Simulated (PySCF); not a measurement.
# RuI3: ligand-field states, part 2 of 2

PySCF 2.14.0. Atoms count from 0.

## 5. Ligand-field states: state-averaged CASSCF (pyramidal angle at 105°)

What the job is given:

```
{"job": {"kind": "lf", "basis": {"metal": "x2c-TZVPall", "ligand": "x2c-SVPall"}, "nevpt": true, "reuse": true}, "charge": 0, "metal": "Ru", "open_shell": "d5"}
Ru     0.000000     0.000000     0.000000
I      2.472770     0.000000    -0.662577
I     -1.236385     2.141482    -0.662577
I     -1.236385    -2.141482    -0.662577
```

With the program's defaults for keys left out, this is: state-averaged CASSCF of the metal d shell, SC-NEVPT2 on the averaged canonical orbitals, state-interaction spin-orbit coupling.

What it wrote:

```text
basis functions 171, electrons 203, active (5e, 5o)
start from the orbitals of the previous structure
stage 1: DIIS on the effective Fock matrix, level shift 0.30
cycle   1  E = -25863.4851605533  dE = -2.586e+04  max|g| = 5.099e+00
cycle   2  E = -25864.1682137138  dE = -6.831e-01  max|g| = 3.167e-01
cycle   3  E = -25864.2368551051  dE = -6.864e-02  max|g| = 1.264e-01
cycle   4  E = -25864.2382139907  dE = -1.359e-03  max|g| = 9.769e-02
cycle   5  E = -25864.2455799598  dE = -7.366e-03  max|g| = 6.275e-02
cycle   6  E = -25864.2542896789  dE = -8.710e-03  max|g| = 1.314e-02
cycle   7  E = -25864.2549820954  dE = -6.924e-04  max|g| = 1.710e-02
cycle   8  E = -25864.2553395819  dE = -3.575e-04  max|g| = 1.116e-02
cycle   9  E = -25864.2556197520  dE = -2.802e-04  max|g| = 6.269e-03
cycle  10  E = -25864.2556599673  dE = -4.022e-05  max|g| = 4.414e-03
...
cycle  27  E = -25864.2556957165  dE =  5.788e-09  max|g| = 8.480e-05
cycle  28  E = -25864.2556957025  dE =  1.396e-08  max|g| = 1.205e-04
cycle  29  E = -25864.2556956678  dE =  3.472e-08  max|g| = 1.798e-04
cycle  30  E = -25864.2556955771  dE =  9.073e-08  max|g| = 2.803e-04
cycle  31  E = -25864.2556953390  dE =  2.380e-07  max|g| = 4.447e-04
cycle  32  E = -25864.2556946981  dE =  6.409e-07  max|g| = 7.183e-04
cycle  33  E = -25864.2556929672  dE =  1.731e-06  max|g| = 1.166e-03
stage 2: quasi-Newton rotations from the point of smallest gradient
cycle  35  E = -25864.2556957278  dE = -1.608e-09  max|g| = 3.933e-05
cycle  36  E = -25864.2556957303  dE = -2.521e-09  max|g| = 1.212e-05
cycle  37  E = -25864.2556957305  dE = -2.183e-10  max|g| = 2.756e-06
converged average energy = -25864.2556957305

 mult deg   label        CASSCF/cm-1   NEVPT2/cm-1
   6   1   6A1                 0.0           0.0
   2   1   2A1             13555.8        1278.1
   2   2   2E              16373.5        2125.8
   4   2   4E              10087.5        2129.9
   4   2   4E              12449.4        2651.1
   4   1   4A2             10226.2        3671.0
   4   1   4A1             10713.7        4647.9
   2   2   2E              19527.3        8883.0
   2   1   2A2             18394.2       10654.5
   2   1   2A2             23122.6       12069.7
   2   1   2A1             19720.8       12304.6
   4   2   4E              15599.8       12399.9
   2   1   2A2             19596.6       12525.4
   2   2   2E              22363.9       12767.9
   4   2   4E              18462.8       13426.8
   2   1   2A1             21731.6       14013.6
   2   2   2E              19678.6       14110.2
   4   1   4A1             18005.7       14524.6
   2   2   2E              24554.2       14811.2
   2   1   2A1             22598.8       14860.6
   2   2   2E              20973.6       14954.7
   4   1   4A2             19865.0       15715.9
   4   1   4A1             18881.4       15911.7
   4   2   4E              20675.1       16613.7
   2   2   2E              25839.6       17975.6
   2   2   2E              25751.7       19363.2
   2   1   2A1             27338.9       19787.9
   2   1   2A2             26593.4       20590.4
   2   2   2E              27156.0       20898.4
   2   1   2A1             26397.9       21035.1
   2   2   2E              28551.4       21345.1
   2   1   2A2             27420.7       21398.9
   2   1   2A1             31125.3       23092.3
   2   1   2A1             29124.1       23321.1
   4   1   4A2             30088.8       24071.9
   2   2   2E              30632.4       24458.3
   4   2   4E              26679.9       24827.0
   2   2   2E              30694.4       25220.2
   2   1   2A2             29713.9       25482.9
   2   2   2E              31685.4       26353.7
   4   1   4A2             33835.3       29341.5
   2   2   2E              34641.9       29671.0
   4   1   4A1             34457.7       29780.1
   4   2   4E              34629.3       29982.5
   2   2   2E              36842.2       30205.7
   2   2   2E              37372.7       31278.4
   2   2   2E              43635.3       32038.2
   2   2   2E              37738.7       32154.2
   2   1   2A1             35569.6       32204.3
   2   1   2A2             36459.8       32322.5
   2   1   2A2             39387.8       32669.2
   2   2   2E              44822.5       34764.0
   2   1   2A1             45102.9       35032.7
   2   1   2A2             40888.2       36076.8
   2   1   2A1             42022.8       36216.2
   2   2   2E              45999.6       37791.1
   4   2   4E              40081.1       37950.6
   2   1   2A2             48718.1       39664.6
   2   1   2A1             48708.7       39979.2
   2   2   2E              50518.8       42330.7

spin-orbit levels / cm-1
      0.00  x2  6A1 0.89 4E 0.08
     81.72  x2  6A1 0.82 4E 0.07 2A1 0.05
     88.27  x2  6A1 0.92 4E 0.06
    707.43  x2  2A1 0.53 2E 0.24 6A1 0.12
   1955.21  x2  4E 0.41 2E 0.27 4E 0.26
   2081.54  x2  4E 0.62 4E 0.15 2E 0.13
   2131.17  x2  4E 0.61 4E 0.29 6A1 0.07
   2419.42  x2  2E 0.57 4E 0.25 4E 0.13
   2464.64  x2  4E 0.53 4E 0.23 2E 0.21
   2504.83  x2  4E 0.52 4E 0.22 2E 0.11
   2894.98  x2  4E 0.56 4E 0.26 2A1 0.13
   3261.41  x2  4E 0.60 4E 0.29 4A2 0.04
   3525.97  x2  4E 0.51 4E 0.25 2E 0.13
   3814.49  x2  4E 0.43 2E 0.24 4E 0.21
   3966.42  x2  4A2 0.84 4E 0.06 4A1 0.05
   4241.83  x2  4A2 0.79 4E 0.11 2A1 0.05
   4948.26  x2  4A1 0.90 4A2 0.04
   5027.79  x2  4A1 0.93 4E 0.03
   9042.03  x2  2E 0.90 2A2 0.07
   9138.77  x2  2E 0.96
  10658.92  x2  2A2 0.75 4E 0.08 2E 0.07
  12007.27  x2  2A1 0.31 2A2 0.27 4E 0.24
  12074.19  x2  2A2 0.46 2A1 0.18 4E 0.17
  12511.52  x2  4E 0.47 2A2 0.39 2A1 0.05
  12644.35  x2  4E 0.70 2E 0.23
  12716.27  x2  4E 0.93
  12921.34  x2  4E 0.57 2A1 0.22 2A2 0.15
  12946.83  x2  2E 0.60 4E 0.28 4E 0.06
  13043.48  x2  4E 0.43 2A2 0.34 2A1 0.12
  13254.22  x2  2E 0.59 4E 0.24 2A2 0.05
```

Run time: 35 s. Hardware: 1 thread of Arm Neoverse V2, shared host; peak memory 0.57 GiB.

Warnings kept with the result: strongly covalent, metal-shell active space is small for this complex.

Key values:

```tsv
quantity	value
spin-orbit constant ζ	551 cm⁻¹
```

Powder susceptibility:

```tsv
T (K)	χT (cm³ K/mol)	μ(eff)
2	2.926	4.84
20	3.269	5.11
100	3.917	5.60
300	3.978	5.64
```

## 6. Ligand-field states: state-averaged CASSCF (pyramidal angle at 110°)

What the job is given:

```
{"job": {"kind": "lf", "basis": {"metal": "x2c-TZVPall", "ligand": "x2c-SVPall"}, "nevpt": true, "reuse": true}, "charge": 0, "metal": "Ru", "open_shell": "d5"}
Ru     0.000000     0.000000     0.000000
I      2.405613     0.000000    -0.875572
I     -1.202807     2.083322    -0.875572
I     -1.202807    -2.083322    -0.875572
```

With the program's defaults for keys left out, this is: state-averaged CASSCF of the metal d shell, SC-NEVPT2 on the averaged canonical orbitals, state-interaction spin-orbit coupling.

What it wrote:

```text
basis functions 171, electrons 203, active (5e, 5o)
start from the orbitals of the previous structure
stage 1: DIIS on the effective Fock matrix, level shift 0.30
cycle   1  E = -25863.4517090610  dE = -2.586e+04  max|g| = 5.196e+00
cycle   2  E = -25864.1613614833  dE = -7.097e-01  max|g| = 3.191e-01
cycle   3  E = -25864.2310458664  dE = -6.968e-02  max|g| = 1.280e-01
cycle   4  E = -25864.2326336899  dE = -1.588e-03  max|g| = 9.550e-02
cycle   5  E = -25864.2402032681  dE = -7.570e-03  max|g| = 5.974e-02
cycle   6  E = -25864.2484774435  dE = -8.274e-03  max|g| = 1.192e-02
cycle   7  E = -25864.2489562520  dE = -4.788e-04  max|g| = 1.717e-02
cycle   8  E = -25864.2493264587  dE = -3.702e-04  max|g| = 1.141e-02
cycle   9  E = -25864.2496123805  dE = -2.859e-04  max|g| = 6.248e-03
cycle  10  E = -25864.2496513209  dE = -3.894e-05  max|g| = 4.447e-03
...
cycle  32  E = -25864.2496881494  dE =  1.503e-08  max|g| = 8.100e-05
cycle  33  E = -25864.2496881119  dE =  3.748e-08  max|g| = 1.268e-04
cycle  34  E = -25864.2496880194  dE =  9.254e-08  max|g| = 2.000e-04
cycle  35  E = -25864.2496877863  dE =  2.331e-07  max|g| = 3.184e-04
cycle  36  E = -25864.2496871946  dE =  5.916e-07  max|g| = 5.089e-04
cycle  37  E = -25864.2496856986  dE =  1.496e-06  max|g| = 8.146e-04
cycle  38  E = -25864.2496818509  dE =  3.848e-06  max|g| = 1.310e-03
stage 2: quasi-Newton rotations from the point of smallest gradient
cycle  40  E = -25864.2496881760  dE = -2.881e-09  max|g| = 2.473e-05
cycle  41  E = -25864.2496881767  dE = -6.694e-10  max|g| = 2.311e-05
cycle  42  E = -25864.2496881777  dE = -1.026e-09  max|g| = 2.880e-06
converged average energy = -25864.2496881777

 mult deg   label        CASSCF/cm-1   NEVPT2/cm-1
   2   1   2A1                 0.0           0.0
   2   2   2E               2463.8         630.6
   6   1   6A1            -12500.1        1327.7
   4   2   4E              -2927.0        2495.2
   4   1   4A2             -2711.0        4099.8
   4   2   4E                -56.0        4405.7
   4   1   4A1             -1396.2        6037.1
   2   2   2E               5848.1        9341.9
   2   1   2A2              5177.6       10991.9
   2   1   2A2              6496.0       12560.4
   2   1   2A1              6938.2       12581.1
   2   1   2A2             10352.1       13444.6
   4   2   4E               3243.3       13648.8
   2   2   2E               6791.2       14136.4
   2   2   2E               9762.6       14710.7
   4   1   4A1              5057.8       15045.0
   2   2   2E               8429.0       15170.6
   2   2   2E              11633.8       15192.4
   2   1   2A1              9255.4       15208.7
   4   2   4E               6011.5       15288.6
   4   1   4A1              6237.7       17235.9
   4   1   4A2              8309.0       17650.6
   2   1   2A1             10483.6       17779.8
   4   2   4E               8196.6       17981.6
   2   2   2E              12868.8       20689.2
   2   2   2E              13768.7       20714.5
   2   1   2A2             14336.9       21426.8
   2   1   2A1             13681.4       21621.3
   2   1   2A1             14792.3       21626.5
   2   2   2E              14998.5       22198.4
   2   2   2E              15958.4       22950.6
   2   1   2A1             16916.7       24222.4
   2   1   2A2             15729.8       24318.9
   2   1   2A1             18969.5       24360.7
   4   1   4A2             17535.8       25382.1
   4   2   4E              13951.8       25543.5
   2   2   2E              18045.4       25957.6
   2   2   2E              18080.4       26265.1
   2   1   2A2             17293.2       26919.2
   2   2   2E              19488.8       27715.2
   4   1   4A2             20126.8       29758.7
   2   2   2E              22595.1       30696.6
   4   2   4E              21463.2       30738.0
   4   1   4A1             21773.7       30830.3
   2   2   2E              24064.6       31647.3
   2   1   2A1             22915.6       32809.6
   2   2   2E              24644.4       33156.9
   2   1   2A2             24164.1       33288.7
   2   1   2A2             26359.8       33541.7
   2   2   2E              25835.1       33726.2
   2   2   2E              30557.9       33787.7
   2   2   2E              33217.9       36236.8
   2   1   2A1             32767.4       36579.4
   2   1   2A2             27333.6       36682.5
   4   2   4E              26539.3       37546.1
   2   1   2A1             30225.1       37924.1
   2   2   2E              32518.9       37996.2
   2   1   2A2             35130.4       39933.0
   2   1   2A1             35836.6       40743.0
   2   2   2E              36797.4       42117.7

spin-orbit levels / cm-1
      0.00  x2  2A1 0.59 2E 0.35 4E 0.03
   1574.96  x2  2E 0.90 4E 0.05 6A1 0.04
   1730.48  x2  6A1 0.39 2E 0.26 4E 0.19
   1927.09  x2  6A1 0.63 2E 0.20 2A1 0.06
   1948.89  x2  6A1 0.81 4E 0.09 2E 0.06
   2048.96  x2  6A1 0.66 2A1 0.14 2E 0.13
   3255.55  x2  4E 0.82 6A1 0.09 4E 0.06
   3337.77  x2  4E 0.76 6A1 0.12 4E 0.08
   3420.06  x2  4E 0.79 6A1 0.08 4E 0.07
   3513.32  x2  4E 0.84 6A1 0.09 4E 0.04
   4856.75  x2  4A2 0.56 4E 0.36 4E 0.07
   4898.60  x2  4A2 0.84 4E 0.10 4E 0.03
   5225.08  x2  4E 0.89 4A2 0.04 4E 0.03
   5547.01  x2  4E 0.77 4A2 0.15 4E 0.05
   5594.76  x2  4E 0.77 4A2 0.11 4E 0.06
   5680.29  x2  4E 0.70 4A2 0.19 4E 0.05
   6848.13  x2  4A1 0.94
   6968.04  x2  4A1 0.95
  10110.98  x2  2E 0.87 2A2 0.09
  10140.60  x2  2E 0.96
  11744.98  x2  2A2 0.81 2E 0.09 4E 0.04
  13191.28  x2  2A1 0.59 2A2 0.23 4E 0.09
  13426.18  x2  2A2 0.68 2A1 0.24 4E 0.04
  14060.48  x2  2A2 0.76 4E 0.11 2A1 0.05
  14427.48  x2  4E 0.76 2E 0.09 2E 0.08
  14439.35  x2  4E 0.81 2E 0.12
  14539.49  x2  4E 0.85 2A1 0.10
  14565.10  x2  4E 0.94
  14893.84  x2  2E 0.53 4E 0.17 4A1 0.11
  14973.40  x2  2E 0.68 4E 0.12 4E 0.07
```

It took 40 s on 1 thread of Arm Neoverse V2, shared host; peak memory 0.57 GiB.

Warnings kept with the result: strongly covalent, metal-shell active space is small for this complex; spin Hamiltonian not valid, low-lying orbital states.

In short:

```tsv
quantity	value
spin-orbit constant ζ	535 cm⁻¹
```

Powder susceptibility:

```tsv
T (K)	χT (cm³ K/mol)	μ(eff)
2	0.735	2.42
20	0.747	2.44
100	0.804	2.54
300	0.946	2.75
```

## 7. Ligand field across the series

From the NEVPT2 states (cm⁻¹; the spread is that of the fitted one-electron ligand-field levels):

```tsv
step	setting	ground state	next state	orbital spread	Racah B	ζ	μ(eff), 300 K
2	as given	6A1'	4E' at 205	15098	496	574	5.37
3	pyramidal angle at 95	6A1	4E at 711	14694	504	571	5.67
4	pyramidal angle at 100	6A1	4E at 1746	14048	506	563	5.75
5	pyramidal angle at 105	6A1	2A1 at 1278	13530	498	551	5.64
6	pyramidal angle at 110	2A1	2E at 631	12680	486	535	2.75
```

## 8. Outcome

The summary covers parts 1 to 2.

| quantity | value |
| --- | --- |
| spin-orbit constant ζ (step 2, state-averaged CASSCF) | 574 cm⁻¹ |
| ground multiplicity, μ(eff) at 300 K (step 2, 3 donors at 2.56 Å) | 6, 5.37 μB |
| ground multiplicity, μ(eff) at 300 K (step 3, 3 donors at 2.56 Å) | 6, 5.67 μB |
| ground multiplicity, μ(eff) at 300 K (step 4, 3 donors at 2.56 Å) | 6, 5.75 μB |
| ground multiplicity, μ(eff) at 300 K (step 5, 3 donors at 2.56 Å) | 6, 5.64 μB |
| ground multiplicity, μ(eff) at 300 K (step 6, 3 donors at 2.56 Å) | 2, 2.75 μB |

In step 2 ζ is 49 % of the free ion's 1163 cm⁻¹: an effective value, diluted by mixing with the ligands. In step 2 the ground spin is not settled: NEVPT2 puts multiplicity 6 lowest, 205 cm⁻¹ below multiplicity 4, within the method's error. In step 2, χT goes from 2.77 at 2 K to 3.60 cm³ K/mol at 300 K, as higher levels fill or mix in. In step 3 the ground spin is not settled: NEVPT2 puts multiplicity 6 lowest, 711 cm⁻¹ below multiplicity 4, within the method's error. In step 5 the ground spin is not settled: NEVPT2 puts multiplicity 6 lowest, 1278 cm⁻¹ below multiplicity 2, within the method's error. In step 6 the ground spin is not settled: NEVPT2 puts multiplicity 2 lowest, 1328 cm⁻¹ below multiplicity 6, and CASSCF favours 6. The spread of the ligand-field levels runs from 12680 cm⁻¹ (pyramidal angle at 110) to 15098 cm⁻¹ (as given); μ(eff) at 300 K: 2.75 to 5.75 μB; the ground multiplicity changes (6, 2). The bonding is strongly covalent, and an active space of the metal's shell alone is small for it, so these values are rough.
